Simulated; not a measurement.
# Ni3P2: one candidate structure, part 3 of 3

Aim: relax Ni3P2 from this start, A-type sesquioxide type (P-3m1, No. 164), and see where it ends.

DFT PBE, scalar-relativistic, plane waves, PAW. The steps go on from the part before.

### Step 4. Full relaxation

File input.yaml:

```yaml
crystal:
  lattice:
    - [3.7041673241, 0.0, 0.0]
    - [-1.8520836621, 3.2079030025, 0.0]
    - [0.0, 0.0, 5.2193281049]
  atoms:
    - { symbol: Ni, position: [0.0, 0.0, 0.0] }
    - { symbol: Ni, position: [0.3333333333, 0.6666666667, 0.6666478229] }
    - { symbol: Ni, position: [0.6666666667, 0.3333333333, 0.3333521771] }
    - { symbol: P, position: [0.3333333333, 0.6666666667, 0.2346248445] }
    - { symbol: P, position: [0.6666666667, 0.3333333333, 0.7653751555] }
basis:
  ecutwfc: 420
kpoints:
  mp_grid: { grid: [12, 12, 8] }
hamiltonian:
  xc: pbe
scf:
  occupations: { method: gaussian, width: 0.1 }
output:
  forces: true
  stress: true
  eigenvalues: true
relax:
  adjacent_minimum: "off"
  f_tol: 0.01
  max_steps: 80
  cell: { stress_tol: 0.05 }
```

Command:

```sh
> dft run input.yaml --threads 1 --pin off --max-ram 2560MiB --backend cpu --events-out ev --progress --plain --runs-dir out
```

Standard output:

```text
Warning: RAYON_NUM_THREADS=1 ignored (pool sized by the plan → 1); use --threads N
Engine: dft, aarch64-unknown-linux-gnu
Pseudopotentials: kind: paw
Pseudopotential: Ni, paw, valence charge 18, recommended cutoff 420 eV (normal), Ni.paw
Pseudopotential: P, paw, valence charge 5, recommended cutoff 420 eV (normal), P.paw
Functional definition: PBE
  parameter kappa = 0.804
  parameter beta = 0.06672455060314922
  exchange = pbe_x(kappa = kappa, mu = beta*pi^2/3)
  correlation = pbe_c(beta = beta)
Crystal: 5 atoms, lattice volume = 62.019 Å³
Basis set: ecut = 420 eV, 1241 PW (Γ), exchange–correlation on 50×50×72 points (8 copies of the dense FFT grid, shifted against one another)
Bands: 39, of which v1, the nominal top of the filled ones, is band 32 counted from 1 (31 counted from 0)
Symmetry: 12 space group operations
Space group: P-3m1 (ITA 164), of the structure as read, at distance tolerance 4.0e-5 Å
k-points: 131 of 1152
Non-local potential: Ni, projectors of the file, l = 0: 3, l = 1: 2, l = 2: 3, l = 3: 1
Non-local potential: P, projectors of the file, l = 0: 2, l = 1: 2, l = 2: 2
PAW form: soft (Blöchl's): semilocal exchange-correlation on the pseudo side does not see the compensation charge
PAW one-centre angular grid: Ni, 590 points (default); XC on 64 Gauss nodes
PAW one-centre angular grid: P, 110 points (default); XC on 64 Gauss nodes
Initial density: superposition of atomic densities (neutral atoms: chi_scale 0, normalization atom), corrected by the library's trained network
Initial wavefunctions: pseudopotential atomic-orbital guess
Functional: x = pbe(κ = 0.804, μ = 0.2195149727645171), c = pbe(β = 0.06672455060314922)
SCF iter   1: F=—  HF=-19032.359068 eV  |F-HF|=—  |Δ(HF+E_count)|=         —  Δρ=1.77e-2  dr2=1.73e-1  ethr=1.77e-3  ⟨swp⟩=6.1  Hψ=20347  notcnv=0
preconditioner: auto → LDOS  [metal: Δε(μ)=0.001 eV  Ē_g=7.603 eV  σ=0.100 eV  W_gap=0.01  n_scr=22 (ndim 8)  ℏωp=29.8 eV  f_vac=0.015  D(μ)=3.31/eV (n_scr^D=34)  β→1.0]
SCF iter   2: F=—  HF=-19032.350605 eV  |F-HF|=—  |Δ(HF+E_count)|=   8.46e-3  Δρ=5.06e-3  dr2=6.35e-3  ethr=2.70e-4  ⟨swp⟩=2.0  Hψ=6718  notcnv=0  defer=155
SCF iter   3: F=—  HF=-19032.351729 eV  |F-HF|=—  |Δ(HF+E_count)|=   1.12e-3  Δρ=6.55e-3  dr2=1.92e-2  ethr=9.92e-6  ⟨swp⟩=2.0  Hψ=9341  notcnv=0  defer=155
SCF iter   4: F=—  HF=-19032.349945 eV  |F-HF|=—  |Δ(HF+E_count)|=   1.78e-3  Δρ=1.05e-3  dr2=5.12e-4  ethr=9.92e-6  ⟨swp⟩=2.0  Hψ=6953  notcnv=0  defer=155
SCF iter   5: F=—  HF=-19032.349915 eV  |F-HF|=—  |Δ(HF+E_count)|=   2.98e-5  Δρ=8.19e-4  dr2=3.22e-4  ethr=8.00e-7  ⟨swp⟩=2.0  Hψ=6923  notcnv=0  defer=155
SCF iter   6: F=—  HF=-19032.349902 eV  |F-HF|=—  |Δ(HF+E_count)|=   1.30e-5  Δρ=2.40e-4  dr2=4.44e-5  ethr=5.04e-7  ⟨swp⟩=1.0  Hψ=4858  notcnv=0  defer=155
SCF iter   7: F=—  HF=-19032.349888 eV  |F-HF|=—  |Δ(HF+E_count)|=   1.39e-5  Δρ=9.72e-5  dr2=5.17e-6  ethr=6.95e-8  ⟨swp⟩=1.1  Hψ=4871  notcnv=0  defer=155
SCF iter   8: F=—  HF=-19032.349888 eV  |F-HF|=—  |Δ(HF+E_count)|=   2.88e-7  Δρ=1.58e-5  dr2=1.41e-7  ethr=8.07e-9  ⟨swp⟩=1.0  Hψ=4859  notcnv=0  defer=155
SCF iter   9: F=-19032.349888 eV  HF=-19032.349888 eV  |F-HF|=4.06e-9  |Δ(HF+E_count)|=   1.28e-9  Δρ=3.03e-6  dr2=4.61e-9  ethr=1.56e-10  ⟨swp⟩=8.6  Hψ=21378  notcnv=0
SCF 1 converged in 9 iterations: F = -19032.349888 eV  dr2 = 4.61e-9
relax step   1: F+E_penalty+E_count = -19032.34988756 eV  Δ(F+E_penalty+E_count) = +0.000e0 eV  max|allowed force component| = 4.570e-2 eV/Å  Δτ_max = 0.0000 Å  P = +0.121 GPa  Ω = 62.019 Å³  (9 SCF iters, dr2 threshold 1.00e-7 eV, accepted)
Crystal: 5 atoms, lattice volume = 61.989 Å³
Initial density: handed on by an earlier stage of this run
Initial wavefunctions: those handed on with the density
iter 1 solved again at ethr=1.45e-7 eV; its pass at ethr=3.10e-3 eV (dr2=9.27e-5 eV) is discarded
SCF iter   1: F=—  HF=-19032.350392 eV  |F-HF|=—  |Δ(HF+E_count)|=         —  Δρ=5.28e-4  dr2=9.75e-5  ethr=1.45e-7  ⟨swp⟩=2.5  Hψ=22330  notcnv=0
preconditioner: auto → LDOS  [metal: Δε(μ)=0.008 eV  Ē_g=7.605 eV  σ=0.100 eV  W_gap=0.04  n_scr=22 (ndim 8)  ℏωp=29.8 eV  f_vac=0.013  D(μ)=3.34/eV (n_scr^D=34)  β→1.0]
SCF iter   2: F=—  HF=-19032.350390 eV  |F-HF|=—  |Δ(HF+E_count)|=   2.91e-6  Δρ=3.81e-4  dr2=7.53e-5  ethr=1.45e-7  ⟨swp⟩=2.1  Hψ=7729  notcnv=0
SCF iter   3: F=—  HF=-19032.350370 eV  |F-HF|=—  |Δ(HF+E_count)|=   1.94e-5  Δρ=2.19e-4  dr2=2.33e-5  ethr=1.18e-7  ⟨swp⟩=2.0  Hψ=7403  notcnv=0
SCF iter   4: F=—  HF=-19032.350369 eV  |F-HF|=—  |Δ(HF+E_count)|=   6.98e-7  Δρ=1.42e-4  dr2=9.35e-6  ethr=3.64e-8  ⟨swp⟩=1.0  Hψ=5109  notcnv=0
SCF iter   5: F=—  HF=-19032.350369 eV  |F-HF|=—  |Δ(HF+E_count)|=   8.65e-7  Δρ=2.75e-5  dr2=3.57e-7  ethr=1.46e-8  ⟨swp⟩=1.0  Hψ=5109  notcnv=0
SCF iter   6: F=-19032.350369 eV  HF=-19032.350369 eV  |F-HF|=3.47e-9  |Δ(HF+E_count)|=   1.50e-8  Δρ=5.53e-6  dr2=6.38e-9  ethr=4.26e-10  ⟨swp⟩=4.9  Hψ=19789  notcnv=0
SCF 2 converged in 6 iterations: F = -19032.350369 eV  dr2 = 6.38e-9
relax step   2: F+E_penalty+E_count = -19032.35036856 eV  Δ(F+E_penalty+E_count) = -4.810e-4 eV  max|allowed force component| = 2.291e-2 eV/Å  Δτ_max = 0.0027 Å  P = +0.076 GPa  Ω = 61.989 Å³  energy of the carried Pulay correction = +9.805e-6 eV  (6 SCF iters, dr2 threshold 2.73e-7 eV, accepted)
Crystal: 5 atoms, lattice volume = 61.964 Å³
iter 1 solved again at ethr=1.98e-7 eV; its pass at ethr=3.10e-3 eV (dr2=1.27e-4 eV) is discarded
SCF iter   1: F=—  HF=-19032.350617 eV  |F-HF|=—  |Δ(HF+E_count)|=         —  Δρ=6.15e-4  dr2=1.30e-4  ethr=1.98e-7  ⟨swp⟩=2.6  Hψ=23055  notcnv=0
preconditioner: auto → LDOS  [metal: Δε(μ)=0.006 eV  Ē_g=7.603 eV  σ=0.100 eV  W_gap=0.04  n_scr=22 (ndim 8)  ℏωp=29.8 eV  f_vac=0.013  D(μ)=3.29/eV (n_scr^D=22)  β→1.0]
SCF iter   2: F=—  HF=-19032.350637 eV  |F-HF|=—  |Δ(HF+E_count)|=   1.99e-5  Δρ=5.05e-4  dr2=1.35e-4  ethr=1.98e-7  ⟨swp⟩=2.3  Hψ=8863  notcnv=0
SCF iter   3: F=—  HF=-19032.350602 eV  |F-HF|=—  |Δ(HF+E_count)|=   3.54e-5  Δρ=2.17e-4  dr2=2.37e-5  ethr=1.98e-7  ⟨swp⟩=2.0  Hψ=7394  notcnv=0
SCF iter   4: F=—  HF=-19032.350586 eV  |F-HF|=—  |Δ(HF+E_count)|=   1.61e-5  Δρ=1.36e-4  dr2=8.69e-6  ethr=3.70e-8  ⟨swp⟩=1.0  Hψ=5109  notcnv=0
SCF iter   5: F=—  HF=-19032.350585 eV  |F-HF|=—  |Δ(HF+E_count)|=   7.62e-7  Δρ=2.93e-5  dr2=4.26e-7  ethr=1.36e-8  ⟨swp⟩=1.0  Hψ=5109  notcnv=0
SCF iter   6: F=-19032.350585 eV  HF=-19032.350585 eV  |F-HF|=8.00e-10  |Δ(HF+E_count)|=   1.96e-8  Δρ=5.51e-6  dr2=8.78e-9  ethr=1.50e-10  ⟨swp⟩=3.6  Hψ=21329  notcnv=0
SCF 3 converged in 6 iterations: F = -19032.350585 eV  dr2 = 8.78e-9
relax step   3: F+E_penalty+E_count = -19032.35058484 eV  Δ(F+E_penalty+E_count) = -2.163e-4 eV  max|allowed force component| = 3.713e-3 eV/Å  Δτ_max = 0.0029 Å  P = -0.008 GPa  Ω = 61.964 Å³  energy of the carried Pulay correction = +1.760e-5 eV  (6 SCF iters, dr2 threshold 9.59e-8 eV, accepted)
Initial wavefunctions: pseudopotential atomic-orbital guess (no wavefunctions were taken with the density)
iter 1 solved again at ethr=4.74e-7 eV; its pass at ethr=3.10e-3 eV (dr2=3.03e-4 eV) is discarded
SCF iter   1: F=—  HF=-19032.350466 eV  |F-HF|=—  |Δ(HF+E_count)|=         —  Δρ=1.88e-4  dr2=4.59e-7  ethr=4.74e-7  ⟨swp⟩=3.1  Hψ=32739  notcnv=0
eigensolver tolerance schedule: the retry pair's looser diagonalisation over-reported the residual by 658.89 of it (diagonalisation noise at 0.11 of the residual, at the tolerance the schedule requests for it); recorded, not acted on — ethr = c·dr2/N_el stays at c = 1.0e-1
preconditioner: auto → LDOS  [metal: Δε(μ)=0.004 eV  Ē_g=7.604 eV  σ=0.100 eV  W_gap=0.02  n_scr=22 (ndim 8)  ℏωp=29.8 eV  f_vac=0.013  D(μ)=3.30/eV (n_scr^D=22)  β→1.0]
SCF iter   2: F=—  HF=-19032.350571 eV  |F-HF|=—  |Δ(HF+E_count)|=   1.05e-4  Δρ=9.18e-6  dr2=3.40e-8  ethr=7.18e-10  ⟨swp⟩=2.3  Hψ=9184  notcnv=0
SCF iter   3: F=—  HF=-19032.350571 eV  |F-HF|=—  |Δ(HF+E_count)|=   4.15e-9  Δρ=1.10e-5  dr2=4.02e-8  ethr=5.31e-11  ⟨swp⟩=2.0  Hψ=9101  notcnv=0
SCF iter   4: F=—  HF=-19032.350571 eV  |F-HF|=—  |Δ(HF+E_count)|=   7.40e-9  Δρ=2.84e-6  dr2=3.12e-9  ethr=5.31e-11  ⟨swp⟩=2.0  Hψ=7402  notcnv=0
SCF iter   5: F=—  HF=-19032.350571 eV  |F-HF|=—  |Δ(HF+E_count)|=  4.87e-10  Δρ=6.40e-7  dr2=1.73e-10  ethr=4.88e-12  ⟨swp⟩=2.0  Hψ=7060  notcnv=0
SCF iter   6: F=-19032.350571 eV  HF=-19032.350571 eV  |F-HF|=1.46e-11  |Δ(HF+E_count)|=  3.27e-11  Δρ=1.61e-7  dr2=1.23e-11  ethr=1.00e-12  ⟨swp⟩=5.6  Hψ=20673  notcnv=0
SCF 4 converged in 6 iterations: F = -19032.350571 eV  dr2 = 1.23e-11
relax step   4: F+E_penalty+E_count = -19032.35057115 eV  Δ(F+E_penalty+E_count) = +1.369e-5 eV  max|allowed force component| = 3.732e-3 eV/Å  Δτ_max = 0.0000 Å  P = -0.007 GPa  Ω = 61.964 Å³  stress off target by 1.03e-2 GPa  SCF on the basis re-selected at this cell (its energy is not comparable with the rows above)  (6 SCF iters)
basis re-selected at this cell: Δ(F+E_penalty+E_count) = +1.369e-5 eV, ΔP = +0.000 GPa vs the last step (what re-selecting the basis moved, of the pressure what is left beyond the Pulay correction that the steps carried, after the strain that the cell walked since its last selection, with what the two solves' SCF thresholds leave and, on support functions, any second-order correction that the steps lacked; it is no measure of the basis error at this ecutwfc). This SCF's stress stands 1.03e-2 GPa from its target on what of the cell is left free (relax.cell.stress_tol is 5.00e-2 GPa) and its largest allowed force component is 3.73e-3 eV/Å (relax.f_tol is 1.00e-2 eV/Å): within both
SCF converged after 6 iterations
Free energy (F): -19032.350571 eV
Harris-Foulkes:  -19032.350571 eV  (|F-HF|=1.46e-11)
Internal energy: -19032.334091 eV  (E = F + TS)
E sigma→0 (E₀):  -19032.342331 eV
Entropy (-TS):   -0.016480 eV (-3.296 meV/atom)
Fermi energy:    14.873748 eV
--- Per-component energies (eV) ---
  E_band       = -977.124297
  E_kinetic    = 997.994769
  E_local      = -12691.449903  (includes V_loc(G=0)·N_el)
  E_nonlocal   = 1981.435976
  E_hartree    = 5397.334326
  E_xc         = -380.138121
  E_vxc        = -453.442413  (∫ρ·V_xc dr)
  E_paw        = -6036.147747  (= ΣΔE_a)
  E_vpaw       = -1606.332902  (= ΣTr[D̂ρ^β])
  E_aug_tail   = 0.001501  (compensation charges beyond the density's cutoff)
  E_ewald      = -8301.364892
  E_smearing   = -0.016480  (= −TS)
  E_closure    = 0.000000  (closes the sum)
  Σ components = -19032.350571   (vs F -19032.350571, Δ=0.00e0)
--- Forces (eV/Å), atoms counted from 1 ---
  atom   1  Ni     0.00000000     0.00000000     0.00000000
  atom   2  Ni    -0.00000000     0.00000000     0.00373183
  atom   3  Ni     0.00000000    -0.00000000    -0.00373183
  atom   4  P      0.00000000    -0.00000000     0.00199812
  atom   5  P     -0.00000000     0.00000000    -0.00199812
  max |Σ_I F_I| component: 3.24e-17 eV/Å
--- Stress (GPa, compression-positive) ---
       -0.005863      -0.000000       0.000000
       -0.000000      -0.005863      -0.000000
        0.000000      -0.000000      -0.010326
  P = ⅓ Tr σ = -0.0074 GPa (-0.074 kbar)
--- Band table (eV; the first three rows and the last of 131) ---
  k-point 0: bands = ["-88.7486", "-88.7446", "-88.5907", "-49.1781", "-49.1781", "-49.1648", "-49.1648", "-49.1620", "-49.1432", "-49.0454", "-49.0454", "-48.9132", "0.8186", "3.8443", "7.8272", "9.8163", "9.8163", "10.4770", "10.4770", "11.3840", "11.3840", "12.0952", "12.4229", "12.9567", "12.9567", "12.9573", "12.9573", "13.2326", "13.2326", "13.4737", "16.2005", "16.6002", "16.6002", "16.9275", "16.9275", "18.3165", "19.6140", "19.9540", "19.9540"]
  k-point 1: bands = ["-88.7486", "-88.7446", "-88.5907", "-49.1782", "-49.1782", "-49.1647", "-49.1647", "-49.1621", "-49.1431", "-49.0454", "-49.0454", "-48.9133", "0.8908", "3.6484", "7.9952", "9.7828", "9.7828", "10.4892", "10.4892", "11.4485", "11.4485", "12.1025", "12.4411", "12.7250", "12.7250", "13.0475", "13.0475", "13.3589", "13.3589", "13.4651", "16.1734", "16.5559", "16.5559", "17.0113", "17.0113", "18.2352", "19.7741", "19.7741", "19.8648"]
  k-point 2: bands = ["-88.7485", "-88.7446", "-88.5907", "-49.1784", "-49.1784", "-49.1644", "-49.1644", "-49.1623", "-49.1428", "-49.0454", "-49.0454", "-48.9133", "1.1021", "3.1769", "8.3743", "9.7114", "9.7114", "10.5137", "10.5137", "11.6100", "11.6100", "11.9799", "12.5213", "12.5213", "12.6112", "12.9697", "12.9697", "13.4385", "13.5938", "13.5938", "16.2074", "16.4826", "16.4826", "17.2029", "17.2029", "18.0803", "19.3638", "19.3638", "20.2888"]
  k-point 130: bands = ["-88.7466", "-88.7466", "-88.5907", "-49.1820", "-49.1780", "-49.1780", "-49.1625", "-49.1475", "-49.1475", "-49.0453", "-49.0453", "-48.9131", "3.6099", "3.6099", "7.9920", "7.9920", "8.4962", "9.9925", "10.8509", "10.8509", "11.8748", "11.9209", "12.1010", "12.1010", "12.2088", "12.9555", "12.9555", "13.0696", "13.1598", "13.1598", "14.1419", "14.1419", "14.2447", "17.0982", "17.0982", "20.5898", "20.5898", "21.2315", "22.6108"]
--- Relaxed structure (3 steps of the walk, 3 accepted, 1 SCFs on fresh bases) ---
  F+E_penalty+E_count = -19032.35057115 eV   max|allowed force component| = 3.732e-3 eV/Å   (the final SCF, on the basis selected at the relaxed cell)
  cell:  # Å, volume = 61.9642 Å³
    - [3.7100897084067315, 2.89136567278072e-11, -1.1759651484420305e-18]
    - [-1.8550448542284057, 3.2130319377849736, 8.819738613308584e-19]
    - [-1.6569845292257768e-18, 4.783302319807079e-19, 5.198057968281185]
  atoms:
    - { symbol: Ni, position: [2.2859889787571584e-34, 5.5033951472861516e-36, 0.0] }
    - { symbol: Ni, position: [0.33333333333333326, 0.6666666666666666, 0.6672550267546018] }
    - { symbol: Ni, position: [0.6666666666666666, 0.3333333333333333, 0.3327449732453979] }
    - { symbol: P, position: [0.33333333333333326, 0.6666666666666666, 0.23353601331937698] }
    - { symbol: P, position: [0.6666666666666666, 0.3333333333333333, 0.766463986680623] }
```

It took 76 s on 1 thread of Arm Neoverse V1, shared host; peak memory 0.51 GiB.

The steps of the relaxation:

| step | E - E(step 1) (eV/cell) | largest force component (eV/Å) | pressure (GPa) | volume (Å³) |
| --- | --- | --- | --- | --- |
| 1 | 0.0000 | 0.0457 | 0.12 | 62.02 |
| 2 | -0.0005 | 0.0229 | 0.08 | 61.99 |
| 3 | -0.0007 | 0.0037 | -0.01 | 61.96 |
| 4 | -0.0007 | 0.0037 | -0.01 | 61.96 |

Step 1 is the start. Step 4 repeats the geometry before it on a plane-wave basis chosen anew for that cell, so its energy need not be comparable with the rows above.

|  | before | after | change |
| --- | --- | --- | --- |
| a (Å) | 3.704 | 3.710 | +0.2 % |
| b (Å) | 3.704 | 3.710 | +0.2 % |
| c (Å) | 5.219 | 5.198 | -0.4 % |
| volume (Å³/atom) | 12.40 | 12.39 | -0.1 % |
| shortest distance (Å) | 2.200 | 2.203 | +0.2 % |
| space group (0.01 Å) | P-3m1 | P-3m1 | same |

Forces and stress were held to the start's 12 operations: a distortion of lower symmetry was not tested.

### Step 5. Results

This closing draws on all 3 parts. Changes of volume or cell count from the first structure of part 1.

Formation energies count from the elements, computed with the same settings in runs not shown here.

```
                          quantity                                                                       value
                              cell  a = 3.710 Å, b = 3.710 Å, c = 5.198 Å, α = 90.00°, β = 90.00°, γ = 120.00°
                       space group                                                             P-3m1 (No. 164)
                            volume                                                               12.39 Å³/atom
                   gap on the mesh                                                                none (metal)
formation energy from the elements                                                              -0.366 eV/atom
```

The space group stayed P-3m1, and from the first guess the volume went from 12.45 to 12.39 Å³/atom. With -0.37 eV/atom it lies under the elements, which doesn't yet make it stable against other compounds of them. A spin-polarised run here lost its starting moments, which speaks against magnetism, though one start doesn't rule it out.
